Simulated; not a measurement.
# Sc3GaN4: one candidate of a structure search

The task: take a trial cell of Sc3GaN4 to zero force and stress.

Program: an electronic-structure code. Level of theory: DFT PBE, scalar-relativistic, plane waves, PAW. These are calculated values, not measurements.

## 1. The system as given

It takes space group Pm-3m (No. 221, cubic). The conventional cell has a = 4.864 Å, b = 4.864 Å, c = 4.864 Å, α = 90.00°, β = 90.00°, γ = 90.00°. Sc (site symmetry 4/mmm) is surrounded by 6 N at 2.43 Å. Ga (site symmetry m-3m) has 6 N at 2.43 Å as nearest neighbours. Around N (site symmetry m-3m) lie 6 Sc at 2.43 Å. N (site symmetry 4/mmm) has 4 Sc at 2.43 Å and 2 Ga at 2.43 Å as nearest neighbours.

As a file:

```
Sc Ga N
1.0
     4.86362    0.00000    0.00000
     0.00000    4.86362    0.00000
     0.00000    0.00000    4.86362
Sc Ga N
3 1 4
Direct
  0.50000 0.00000 0.50000
  0.00000 0.50000 0.50000
  0.50000 0.50000 0.00000
  0.00000 0.00000 0.00000
  0.50000 0.50000 0.50000
  0.00000 0.50000 0.00000
  0.50000 0.00000 0.00000
  0.00000 0.00000 0.50000
```

The start is an ordering of an alloy on its end members' structure types: elements ordered on the sites of the ScN type, Ga/Sc on Sc (Pm-3m, No. 221).

## 2. The guess as it stands, on a coarse mesh

File input.yaml:

```yaml
crystal:
  lattice:
    - [4.86362484, 0.0, 0.0]
    - [0.0, 4.86362484, 0.0]
    - [0.0, 0.0, 4.86362484]
  atoms:
    - { symbol: Sc, position: [0.5, 0.0, 0.5] }
    - { symbol: Sc, position: [0.0, 0.5, 0.5] }
    - { symbol: Sc, position: [0.5, 0.5, 0.0] }
    - { symbol: Ga, position: [0.0, 0.0, 0.0] }
    - { symbol: "N", position: [0.5, 0.5, 0.5] }
    - { symbol: "N", position: [0.0, 0.5, 0.0] }
    - { symbol: "N", position: [0.5, 0.0, 0.0] }
    - { symbol: "N", position: [0.0, 0.0, 0.5] }
basis:
  ecutwfc: 420
kpoints:
  mp_grid: { grid: [4, 4, 4] }
hamiltonian:
  xc: pbe
scf:
  occupations: { method: gaussian, width: 0.1 }
  lower_state_search: "off"
output:
  forces: true
  stress: true
  eigenvalues: true
```

Command:

```console
$ dft run input.yaml --threads 1 --pin off --max-ram 2560MiB --backend cpu --events-out ev --progress --plain --runs-dir out
```

The log of the run, shortened:

```text
Warning: RAYON_NUM_THREADS=1 ignored (pool sized by the plan → 1); use --threads N
[...]
Pseudopotentials: kind: paw
Pseudopotential: Sc, paw, valence charge 11, recommended cutoff 420 eV (normal), Sc.paw
Pseudopotential: Ga, paw, valence charge 13, recommended cutoff 420 eV (normal), Ga.paw
Pseudopotential: N, paw, valence charge 5, recommended cutoff 420 eV (normal), N.paw
Functional definition: PBE
[...]
Crystal: 8 atoms, lattice volume = 115.048 Å³
Basis set: ecut = 420 eV, 2301 PW (Γ), exchange–correlation on 72×72×72 points (8 copies of the dense FFT grid, shifted against one another)
Bands: 41, of which v1, the nominal top of the filled ones, is band 33 counted from 1 (32 counted from 0)
Symmetry: 48 space group operations
[...]
Entropy (-TS):   -0.002411 eV (-0.301 meV/atom)
Fermi energy:    8.890675 eV
[...]
--- Forces (eV/Å), atoms counted from 1 ---
  atom   1  Sc    -0.00000000    -0.00000000     0.00000000
  atom   2  Sc     0.00000000    -0.00000000    -0.00000000
  atom   3  Sc     0.00000000     0.00000000    -0.00000000
  atom   4  Ga    -0.00000000     0.00000000    -0.00000000
  atom   5  N      0.00000000    -0.00000000    -0.00000000
  atom   6  N      0.00000000     0.00000000    -0.00000000
  atom   7  N     -0.00000000    -0.00000000     0.00000000
  atom   8  N      0.00000000     0.00000000     0.00000000
[...]
--- Stress (GPa, compression-positive) ---
      -28.332289      -0.000000       0.000000
        0.000000     -28.332289      -0.000000
        0.000000       0.000000     -28.332289
  P = ⅓ Tr σ = -28.3323 GPa (-283.323 kbar)
--- Band table (eV; the first three rows and the last of 10) ---
[...]
```

Run time: 1.8 s. Hardware: 1 thread of Intel Xeon 6975P-C (Granite Rapids), shared host; peak memory 0.42 GiB.

From the probe: pressure -28.3 GPa, largest force 0.00 eV/Å, gap on this mesh none (metal). A guess like this is first relaxed loosely on the coarse mesh.

## 3. Spin check on a coarse mesh

Edit input.yaml of step 2 so:

```diff
@@ -10,6 +10,6 @@
     - { symbol: Ga, position: [0.0, 0.0, 0.0] }
-    - { symbol: "N", position: [0.5, 0.5, 0.5] }
-    - { symbol: "N", position: [0.0, 0.5, 0.0] }
-    - { symbol: "N", position: [0.5, 0.0, 0.0] }
-    - { symbol: "N", position: [0.0, 0.0, 0.5] }
+    - { symbol: "N", position: [0.5, 0.5, 0.5], spin: 1.0 }
+    - { symbol: "N", position: [0.0, 0.5, 0.0], spin: 1.0 }
+    - { symbol: "N", position: [0.5, 0.0, 0.0], spin: 1.0 }
+    - { symbol: "N", position: [0.0, 0.0, 0.5], spin: 1.0 }
 basis:
@@ -27 +27,4 @@
   eigenvalues: true
+  populations: true
+magnetization:
+  spin_polarized: true
```

Command:

```console
$ dft run input.yaml --threads 1 --pin off --max-ram 2560MiB --backend cpu --events-out ev --progress --plain --runs-dir out
```

The log of the run, shortened:

```text
[...]
SCF converged after 17 iterations
Magnetization: -0.0000 μB (33.0000 up, 33.0000 down)
Absolute magnetization: 0.0000 μB (∫|ρ↑−ρ↓|, with the PAW one-centre terms)
Spin contamination: 0.0000 ħ² per cell (⟨S²⟩ above its minimum at these occupations)
[...]
Free energy (F): -11734.558973 eV
[...]
E sigma→0 (E₀):  -11734.557767 eV
Entropy (-TS):   -0.002411 eV (-0.301 meV/atom)
Fermi energy:    8.890719 eV
[...]
  P = ⅓ Tr σ = -28.3322 GPa (-283.322 kbar)
--- Band table (eV; the first three rows and the last of 20) ---
[...]
--- Löwdin populations: 8 sites ---
  site symbol       q [e]    m [muB]
     0     Sc      9.8904     0.0000
     1     Sc      9.8904     0.0000
     2     Sc      9.8904     0.0000
     3     Ga     12.5696    -0.0000
     4      N      5.9360    -0.0000
     5      N      5.8512     0.0000
     6      N      5.8512     0.0000
     7      N      5.8512     0.0000
  spilling = 0.004085 (of n_electrons = 66.000000)
```

It took 6.2 s on 1 thread of Intel Xeon 6975P-C (Granite Rapids), shared host; peak memory 0.46 GiB.

Site by site:

| atom | Löwdin electrons |
| --- | --- |
| Sc1 | 9.89 |
| Sc2 | 9.89 |
| Sc3 | 9.89 |
| Ga4 | 12.57 |
| N5 | 5.94 |
| N6 | 5.85 |
| N7 | 5.85 |
| N8 | 5.85 |

The Löwdin counts miss 0.27 of the 66 electrons, which the atomic orbitals do not span, so they are no charges.

The same cell is solved with trial moments on N. The largest site moment that stays is 0.00 μB and the cell's total 0.00 μB. The workflow keeps spin only above 0.25 μB on a site, so the next run goes without spin.

(Part 1 of 3 ends here.)
